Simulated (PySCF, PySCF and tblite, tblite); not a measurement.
# C₉H₉ClOSi: telling isomers apart by computed NMR, part 3 of 4

PySCF and tblite. Atoms count from 0. The steps go on from the part before.

### Step 15. Shieldings, isomer D, conformer 1: B97-2/6-31G*

What the job is given:

```
{"job": {"xc": "B97-2", "basis": "6-31G*", "kind": "nmr", "pop": false}, "charge": 0, "multiplicity": 1}
C     -1.915632     1.687365    -0.053221
C     -0.732603     0.767653    -0.027089
C      0.539423     1.301398    -0.080248
C      1.633596     0.441872    -0.055471
C      3.055877     0.591803    -0.090741
Cl     3.923072     2.061400    -0.185580
C      3.581541    -0.659507    -0.033852
O      2.616888    -1.603912     0.034943
C      1.428863    -0.947212     0.022753
C      0.154877    -1.485655     0.076129
C     -0.934486    -0.628063     0.051550
Si    -2.669618    -1.372167     0.125216
H     -2.551964     1.467891    -0.908815
H     -2.516186     1.563966     0.846388
H     -1.596377     2.724703    -0.116477
H      0.694205     2.368300    -0.140290
H      4.598815    -0.997062    -0.035198
H      0.021144    -2.554254     0.135953
H     -3.376038    -0.877320     1.310787
H     -3.422427    -1.006769    -1.078567
H     -2.541892    -2.827487     0.201358
```

The program printed:

```text
coarse grid: 19688 points
cycle   1  E = -1173.1900653001  dE =  2.228e+00  |g| = 5.339e-01  |ddm| = 5.009e+00
cycle   2  E = -1173.1380253142  dE =  5.204e-02  |g| = 7.208e-01  |ddm| = 1.230e+00
cycle   3  E = -1173.2537260377  dE = -1.157e-01  |g| = 1.414e-01  |ddm| = 8.104e-01
cycle   4  E = -1173.2583570178  dE = -4.631e-03  |g| = 5.006e-02  |ddm| = 2.023e-01
cycle   5  E = -1173.2589453180  dE = -5.883e-04  |g| = 1.855e-02  |ddm| = 7.213e-02
cycle   6  E = -1173.2590303357  dE = -8.502e-05  |g| = 5.036e-03  |ddm| = 2.417e-02
cycle   7  E = -1173.2590365106  dE = -6.175e-06  |g| = 1.926e-03  |ddm| = 7.473e-03
final grid: 184104 points
cycle   8  E = -1173.1363675359  dE = -6.238e-05  |g| = 4.999e-03  |ddm| = 5.764e-02
cycle   9  E = -1173.1363609198  dE =  6.616e-06  |g| = 7.402e-03  |ddm| = 1.221e-02
cycle  10  E = -1173.1363735816  dE = -1.266e-05  |g| = 9.417e-04  |ddm| = 7.322e-03
cycle  11  E = -1173.1363738009  dE = -2.193e-07  |g| = 3.069e-04  |ddm| = 1.364e-03
cycle  12  E = -1173.1363738223  dE = -2.145e-08  |g| = 1.446e-04  |ddm| = 5.061e-04
cycle  13  E = -1173.1363738272  dE = -4.851e-09  |g| = 3.667e-05  |ddm| = 1.715e-04
cycle  14  E = -1173.1363738275  dE = -2.858e-10  |g| = 1.340e-05  |ddm| = 4.728e-05
converged SCF energy = -1173.1363738275

GIAO shielding tensors (ppm)
atom      isotropic    diamagn.    paramagn.     s11        s22        s33       span
  0 C      171.433     253.844     -82.411    151.746    168.665    193.888     42.142
  1 C       65.108     254.896    -189.787    -26.012     39.301    182.037    208.049
  2 C       83.163     265.796    -182.633      1.776     77.584    170.129    168.354
  3 C       73.166     257.274    -184.108     12.715     34.694    172.090    159.375
  4 C       81.668     264.052    -182.383     23.437     95.797    125.770    102.333
  5 Cl     875.359    1145.125    -269.766    693.350    900.501   1032.227    338.878
  6 C       61.635     257.207    -195.571     -8.640     77.052    116.493    125.133
  7 O      115.509     402.031    -286.522      8.977     71.060    266.491    257.514
  8 C       53.373     259.044    -205.671    -10.431     43.013    127.537    137.968
  9 C       82.062     264.556    -182.494      5.725     68.597    171.865    166.140
 10 C       78.322     256.931    -178.609      1.838     44.600    188.528    186.690
 11 Si     454.651     884.848    -430.196    406.793    463.033    494.129     87.336
 12 H       29.852      31.807      -1.955     24.660     29.997     34.901     10.241
 13 H       29.851      31.803      -1.953     24.668     29.980     34.904     10.236
 14 H       30.192      31.070      -0.878     24.267     30.801     35.509     11.242
 15 H       25.004      32.390      -7.387     19.108     24.452     31.451     12.343
 16 H       25.221      27.664      -2.443     21.003     26.173     28.487      7.484
 17 H       25.034      32.460      -7.427     19.302     25.806     29.993     10.691
 18 H       27.736      30.836      -3.100     23.833     26.806     32.569      8.736
 19 H       27.736      30.835      -3.099     23.835     26.802     32.571      8.736
 20 H       27.957      30.640      -2.683     23.606     27.482     32.783      9.177
```

It took 40 s on 1 thread of Arm Neoverse V1, shared host.

This run: HOMO -6.20 eV, LUMO -0.81 eV; dipole 0.38 D.

### Step 16. Single-point energy, isomer D, conformer 1: PBE0/def2-SVP

Changed since step 15:

```diff
@@ -1,2 +1,2 @@
-{"job": {"xc": "B97-2", "basis": "6-31G*", "kind": "nmr", "pop": false}, "charge": 0, "multiplicity": 1}
+{"job": {"xc": "PBE0", "basis": "def2-SVP", "kind": "sp"}, "charge": 0, "multiplicity": 1}
 C     -1.915632     1.687365    -0.053221
```

The program printed:

```text
coarse grid: 19688 points
cycle   1  E = -1171.7664377282  dE =  2.201e+00  |g| = 4.997e-01  |ddm| = 5.605e+00
cycle   2  E = -1171.7238963551  dE =  4.254e-02  |g| = 6.652e-01  |ddm| = 1.286e+00
cycle   3  E = -1171.8229568239  dE = -9.906e-02  |g| = 1.226e-01  |ddm| = 7.989e-01
cycle   4  E = -1171.8262249370  dE = -3.268e-03  |g| = 5.101e-02  |ddm| = 1.912e-01
cycle   5  E = -1171.8268557412  dE = -6.308e-04  |g| = 1.585e-02  |ddm| = 7.436e-02
cycle   6  E = -1171.8269154110  dE = -5.967e-05  |g| = 4.817e-03  |ddm| = 2.366e-02
cycle   7  E = -1171.8269211611  dE = -5.750e-06  |g| = 1.588e-03  |ddm| = 7.364e-03
final grid: 184104 points
cycle   8  E = -1171.9758551028  dE = -3.962e-05  |g| = 9.829e-03  |ddm| = 6.741e-02
cycle   9  E = -1171.9758332318  dE =  2.187e-05  |g| = 1.450e-02  |ddm| = 2.344e-02
cycle  10  E = -1171.9758764092  dE = -4.318e-05  |g| = 1.993e-03  |ddm| = 1.437e-02
cycle  11  E = -1171.9758772967  dE = -8.875e-07  |g| = 3.982e-04  |ddm| = 2.439e-03
cycle  12  E = -1171.9758773319  dE = -3.518e-08  |g| = 1.686e-04  |ddm| = 6.558e-04
cycle  13  E = -1171.9758773394  dE = -7.572e-09  |g| = 4.405e-05  |ddm| = 2.778e-04
cycle  14  E = -1171.9758773399  dE = -4.807e-10  |g| = 1.701e-05  |ddm| = 8.098e-05
converged SCF energy = -1171.9758773399
```

Wall time 22 s (1 thread of Arm Neoverse V1, shared host).

This run: HOMO -6.58 eV, LUMO -0.99 eV; dipole 0.30 D.

### Step 17. The ensemble, isomer D: properties at B97-2/6-31G*

What the job is given:

```
{"job": {"study": "conf", "smiles": "Cc1cc2c(Cl)coc2cc1[SiH3]", "search": {"seed": 847, "n_embed": 45, "ff_keep": 10, "window": 2.5, "nmax": 2, "temps": [250, 298.15, 350], "t_ref": 298.15, "order": 0.001}, "level": {"nmr": {"xc": "B97-2", "basis": "6-31G*"}, "sp": {"xc": "PBE0", "basis": "def2-SVP"}}, "kind": "conf"}, "charge": 0, "multiplicity": 1}
C     -1.915632     1.687365    -0.053221
C     -0.732603     0.767653    -0.027089
C      0.539423     1.301398    -0.080248
C      1.633596     0.441872    -0.055471
C      3.055877     0.591803    -0.090741
Cl     3.923072     2.061400    -0.185580
C      3.581541    -0.659507    -0.033852
O      2.616888    -1.603912     0.034943
C      1.428863    -0.947212     0.022753
C      0.154877    -1.485655     0.076129
C     -0.934486    -0.628063     0.051550
Si    -2.669618    -1.372167     0.125216
H     -2.551964     1.467891    -0.908815
H     -2.516186     1.563966     0.846388
H     -1.596377     2.724703    -0.116477
H      0.694205     2.368300    -0.140290
H      4.598815    -0.997062    -0.035198
H      0.021144    -2.554254     0.135953
H     -3.376038    -0.877320     1.310787
H     -3.422427    -1.006769    -1.078567
H     -2.541892    -2.827487     0.201358
```

The program printed:

```text
conformer  sym    E(xTB)   E(DFT)   G(298.15 K)  weight  dipole/D
    1     Cs      0.000    0.000    0.000   1.0000    0.296

mean shielding (ppm) by class
class atoms           250 K   298.15 K      350 K
  0 C  0            171.433    171.433    171.433
  1 C  1             65.108     65.108     65.108
  2 C  2             83.163     83.163     83.163
  3 C  3             73.166     73.166     73.166
  4 C  4             81.668     81.668     81.668
  5 Cl 5            875.359    875.359    875.359
  6 C  6             61.635     61.635     61.635
  7 O  7            115.509    115.509    115.509
  8 C  8             53.373     53.373     53.373
  9 C  9             82.062     82.062     82.062
 10 C  10            78.322     78.322     78.322
 11 Si 11           454.651    454.651    454.651
 12 H  12,13,14      29.965     29.965     29.965
 13 H  15            25.004     25.004     25.004
 14 H  16            25.221     25.221     25.221
 15 H  17            25.034     25.034     25.034
 16 H  18,19,20       27.81      27.81      27.81
```

The search (ETKDG and KDG, MMFF94s, GFN2-xTB) embedded 45 structures, kept 1 distinct ones after the force field and 1 after xTB; 1 was carried on (window 2.5 kcal/mol at the search's own energies). Energies: PBE0/def2-SVP with D3(BJ).

Conformer by conformer (298 K):

| no. | group | mirror pair | ΔE xTB | ΔE DFT | ΔG | weight (%) | μ (D) | A, B, C (GHz) |
| --- | --- | --- | --- | --- | --- | --- | --- | --- |
| 1 | Cs | no | 0.00 | 0.00 | 0.00 | 100.0 | 0.30 | 1.58, 0.41, 0.33 |

Energies in kcal/mol. ΔG holds xTB vibrations and rotation, symmetry numbers and mirror pairs.

Shifts against references run at the same level ($^{1}$H TMS 32.53, $^{29}$Si TMS 415.6, $^{17}$O H2O 323.6, $^{13}$C TMS 195.5 ppm of shielding), by class of atoms, at 298 K:

| atoms | environment | average |
| --- | --- | --- |
| C8 | ring-fusion aromatic carbon | 142.1 |
| C6 | aromatic CH next to the ring oxygen | 133.8 |
| C1 | substituted aromatic carbon | 130.4 |
| C3 | ring-fusion aromatic carbon | 122.3 |
| C10 | substituted aromatic carbon | 117.1 |
| C4 | aromatic carbon bearing chlorine | 113.8 |
| C9 | aromatic CH | 113.4 |
| C2 | aromatic CH | 112.3 |
| C0 | methyl carbon on an aromatic ring | 24.0 |
| H15 | hydrogen on an aromatic CH | 7.53 |
| H17 | hydrogen on an aromatic CH | 7.50 |
| H16 | hydrogen on an aromatic CH next to the ring oxygen | 7.31 |
| H18, H19, H20 | hydrogen on a silicon bonded to C | 4.72 |
| H12, H13, H14 | hydrogen on a methyl carbon on an aromatic ring | 2.57 |
| Cl5 | chlorine bonded to C | 875 (σ) |
| O7 | aromatic ring oxygen | 208.1 |
| Si11 | silicon bonded to C, 3 H | -39.1 |

Effective distances for nuclear Overhauser effects, ⟨r⁻⁶⟩^(−1/6) over all pairs of two classes (Å): H12···H15 2.71; H17···H18 3.02; H12···H18 3.22.

### Step 18. GFN2-xTB relaxation, isomer E, conformer 1

What the job is given:

```
{"job": {"xc": "GFN2-xTB", "basis": "xTB", "kind": "relax"}, "charge": 0, "multiplicity": 1}
C     -3.420000    -0.004100    -0.648200
C     -2.243000    -0.008200     0.227800
C     -2.246700    -0.041300     1.621700
O     -1.000600    -0.034600     2.115900
C     -0.146800    -0.021700     1.075400
C      1.243800    -0.017400     1.172100
C      2.000500     0.010600    -0.022200
Si     3.880600     0.018000     0.048800
C      1.330600     0.024000    -1.251300
C     -0.079100     0.021900    -1.301000
Cl    -0.901600     0.045100    -2.804000
C     -0.854300    -0.004100    -0.130600
H     -4.360500    -0.013800    -0.053800
H     -3.429700    -0.881100    -1.301900
H     -3.443700     0.909200    -1.265200
H     -3.053200    -0.052700     2.364400
H      1.713200    -0.029400     2.160400
H      4.394500    -1.191700    -0.657900
H      4.387100     1.232900    -0.628400
H      4.341400     0.002600     1.462600
H      1.878700     0.052700    -2.184800
```

The program printed:

```text
step      E/eV     max force
  0    -930.96844    1.802
  1    -931.06850    0.918
  2    -931.09580    0.416
  3    -931.11355    0.285
  4    -931.12441    0.293
  5    -931.12904    0.189
  6    -931.13205    0.151
  7    -931.13456    0.126
  8    -931.13622    0.079
  9    -931.13741    0.089
 10    -931.13853    0.081
 11    -931.13946    0.082
 12    -931.14011    0.069
 13    -931.14060    0.079
 14    -931.14104    0.066
 15    -931.14145    0.053
 16    -931.14180    0.039
 17    -931.14180    0.039
 18    -931.14196    0.034
 19    -931.14227    0.032
 20    -931.14238    0.030
 21    -931.14266    0.035
 22    -931.14285    0.036
 23    -931.14305    0.034
 24    -931.14324    0.034
 25    -931.14345    0.036
 26    -931.14366    0.036
 27    -931.14387    0.052
 28    -931.14410    0.059
 29    -931.14434    0.048
 30    -931.14453    0.031
 31    -931.14467    0.032
 32    -931.14480    0.041
 33    -931.14492    0.043
 34    -931.14501    0.027
 35    -931.14504    0.012
 36    -931.14506    0.009
 37    -931.14507    0.007
 38    -931.14508    0.009
 39    -931.14510    0.008
 40    -931.14511    0.010
 41    -931.14512    0.009
 42    -931.14514    0.009
 43    -931.14515    0.008
 44    -931.14517    0.006
 45    -931.14517    0.006
 46    -931.14518    0.006
 47    -931.14518    0.006
 48    -931.14519    0.005
 49    -931.14519    0.004
 50    -931.14519    0.005
 51    -931.14520    0.004
 52    -931.14520    0.002
```

The energy fell by 0.177 eV, and the atoms moved 0.05 Å (root mean square).

### Step 19. Shieldings, isomer E, conformer 1: B97-2/6-31G*

What the job is given:

```
{"job": {"xc": "B97-2", "basis": "6-31G*", "kind": "nmr", "pop": false}, "charge": 0, "multiplicity": 1}
C     -3.391437    -0.000022    -0.665715
C     -2.227067    -0.012160     0.258253
C     -2.246857    -0.036317     1.614468
O     -1.005854    -0.041403     2.162988
C     -0.134277    -0.019756     1.131765
C      1.249011    -0.015587     1.200809
C      1.967308     0.008060     0.016621
Si     3.855585     0.014677     0.014201
C      1.281355     0.027141    -1.206353
C     -0.093469     0.023104    -1.273134
Cl    -0.884079     0.047588    -2.811207
C     -0.836227    -0.000693    -0.092360
H     -4.319406    -0.015519    -0.100048
H     -3.361804    -0.866800    -1.323975
H     -3.370415     0.891887    -1.289887
H     -3.071252    -0.051669     2.300905
H      1.745220    -0.030616     2.157899
H      4.334010    -1.172648    -0.697809
H      4.325403     1.220043    -0.672987
H      4.325689     0.002066     1.399079
H      1.849643     0.045566    -2.123984
```

The program printed:

```text
coarse grid: 19688 points
cycle   1  E = -1173.1961430381  dE =  2.215e+00  |g| = 5.378e-01  |ddm| = 4.999e+00
cycle   2  E = -1173.1562822247  dE =  3.986e-02  |g| = 6.936e-01  |ddm| = 1.187e+00
cycle   3  E = -1173.2600093529  dE = -1.037e-01  |g| = 1.362e-01  |ddm| = 7.231e-01
cycle   4  E = -1173.2643492984  dE = -4.340e-03  |g| = 5.488e-02  |ddm| = 2.163e-01
cycle   5  E = -1173.2651101446  dE = -7.608e-04  |g| = 1.790e-02  |ddm| = 8.000e-02
cycle   6  E = -1173.2651856919  dE = -7.555e-05  |g| = 5.495e-03  |ddm| = 2.360e-02
cycle   7  E = -1173.2651928793  dE = -7.187e-06  |g| = 2.346e-03  |ddm| = 8.678e-03
final grid: 184104 points
cycle   8  E = -1173.1421444251  dE = -5.332e-05  |g| = 4.973e-03  |ddm| = 5.108e-02
cycle   9  E = -1173.1421343437  dE =  1.008e-05  |g| = 7.869e-03  |ddm| = 1.453e-02
cycle  10  E = -1173.1421509230  dE = -1.658e-05  |g| = 1.086e-03  |ddm| = 9.470e-03
cycle  11  E = -1173.1421512456  dE = -3.226e-07  |g| = 2.933e-04  |ddm| = 1.526e-03
cycle  12  E = -1173.1421512628  dE = -1.717e-08  |g| = 1.327e-04  |ddm| = 4.209e-04
cycle  13  E = -1173.1421512663  dE = -3.475e-09  |g| = 3.546e-05  |ddm| = 1.404e-04
cycle  14  E = -1173.1421512665  dE = -2.556e-10  |g| = 1.472e-05  |ddm| = 5.231e-05
converged SCF energy = -1173.1421512665

GIAO shielding tensors (ppm)
atom      isotropic    diamagn.    paramagn.     s11        s22        s33       span
  0 C      181.853     249.873     -68.020    175.994    180.108    189.456     13.462
  1 C       83.143     253.764    -170.622     12.660     78.043    158.725    146.066
  2 C       61.169     260.426    -199.257     -9.799     81.794    111.511    121.310
  3 O      112.828     403.574    -290.746     13.298     68.621    256.564    243.266
  4 C       49.666     258.960    -209.294    -13.751     40.059    122.690    136.441
  5 C       84.593     264.630    -180.037      9.513     68.648    175.616    166.103
  6 C       79.237     253.998    -174.761      0.659     44.488    192.565    191.906
  7 Si     450.707     883.429    -432.722    403.226    454.787    494.109     90.883
  8 C       73.476     261.973    -188.497    -12.999     70.873    162.554    175.553
  9 C       70.556     267.974    -197.418      0.329     79.949    131.391    131.062
 10 Cl     780.989    1149.425    -368.436    623.006    717.902   1002.059    379.053
 11 C       73.792     258.017    -184.225     19.151     32.930    169.296    150.145
 12 H       30.443      27.577       2.866     24.834     29.824     36.670     11.835
 13 H       29.783      29.748       0.035     24.349     30.172     34.827     10.478
 14 H       29.787      29.740       0.047     24.370     30.150     34.841     10.472
 15 H       25.334      29.729      -4.394     21.407     26.572     28.024      6.617
 16 H       25.258      32.307      -7.049     19.831     26.181     29.763      9.932
 17 H       27.728      29.436      -1.708     24.052     26.416     32.716      8.664
 18 H       27.727      29.435      -1.708     24.028     26.445     32.707      8.678
 19 H       27.939      29.428      -1.489     23.748     27.356     32.714      8.965
 20 H       25.234      32.445      -7.211     18.987     24.667     32.047     13.060
```

It took 41 s on 1 thread of Arm Neoverse V1, shared host.

In short: HOMO -6.08 eV, LUMO -0.76 eV; dipole 1.30 D.

### Step 20. Single-point energy, isomer E, conformer 1: PBE0/def2-SVP

Changed since step 19:

```diff
@@ -1,2 +1,2 @@
-{"job": {"xc": "B97-2", "basis": "6-31G*", "kind": "nmr", "pop": false}, "charge": 0, "multiplicity": 1}
+{"job": {"xc": "PBE0", "basis": "def2-SVP", "kind": "sp"}, "charge": 0, "multiplicity": 1}
 C     -3.391437    -0.000022    -0.665715
```

The program printed:

```text
coarse grid: 19688 points
cycle   1  E = -1171.7731879849  dE =  2.188e+00  |g| = 5.035e-01  |ddm| = 5.723e+00
cycle   2  E = -1171.7397692270  dE =  3.342e-02  |g| = 6.442e-01  |ddm| = 1.199e+00
cycle   3  E = -1171.8297892930  dE = -9.002e-02  |g| = 1.180e-01  |ddm| = 7.018e-01
cycle   4  E = -1171.8328197074  dE = -3.030e-03  |g| = 5.546e-02  |ddm| = 2.164e-01
cycle   5  E = -1171.8336113764  dE = -7.917e-04  |g| = 1.602e-02  |ddm| = 8.570e-02
cycle   6  E = -1171.8336698006  dE = -5.842e-05  |g| = 5.222e-03  |ddm| = 2.374e-02
cycle   7  E = -1171.8336761601  dE = -6.359e-06  |g| = 2.057e-03  |ddm| = 8.322e-03
final grid: 184104 points
cycle   8  E = -1171.9826238928  dE = -3.826e-05  |g| = 8.940e-03  |ddm| = 5.457e-02
cycle   9  E = -1171.9826049484  dE =  1.894e-05  |g| = 1.324e-02  |ddm| = 2.208e-02
cycle  10  E = -1171.9826414983  dE = -3.655e-05  |g| = 1.959e-03  |ddm| = 1.402e-02
cycle  11  E = -1171.9826423557  dE = -8.574e-07  |g| = 4.350e-04  |ddm| = 2.422e-03
cycle  12  E = -1171.9826424014  dE = -4.573e-08  |g| = 1.575e-04  |ddm| = 7.182e-04
cycle  13  E = -1171.9826424078  dE = -6.400e-09  |g| = 4.553e-05  |ddm| = 2.738e-04
cycle  14  E = -1171.9826424083  dE = -4.825e-10  |g| = 1.641e-05  |ddm| = 7.849e-05
converged SCF energy = -1171.9826424083
```

Run time: 23 s. Hardware: 1 thread of Arm Neoverse V1, shared host.

This run: HOMO -6.46 eV, LUMO -0.94 eV; dipole 1.15 D.

(Part 3 of 4 ends here.)
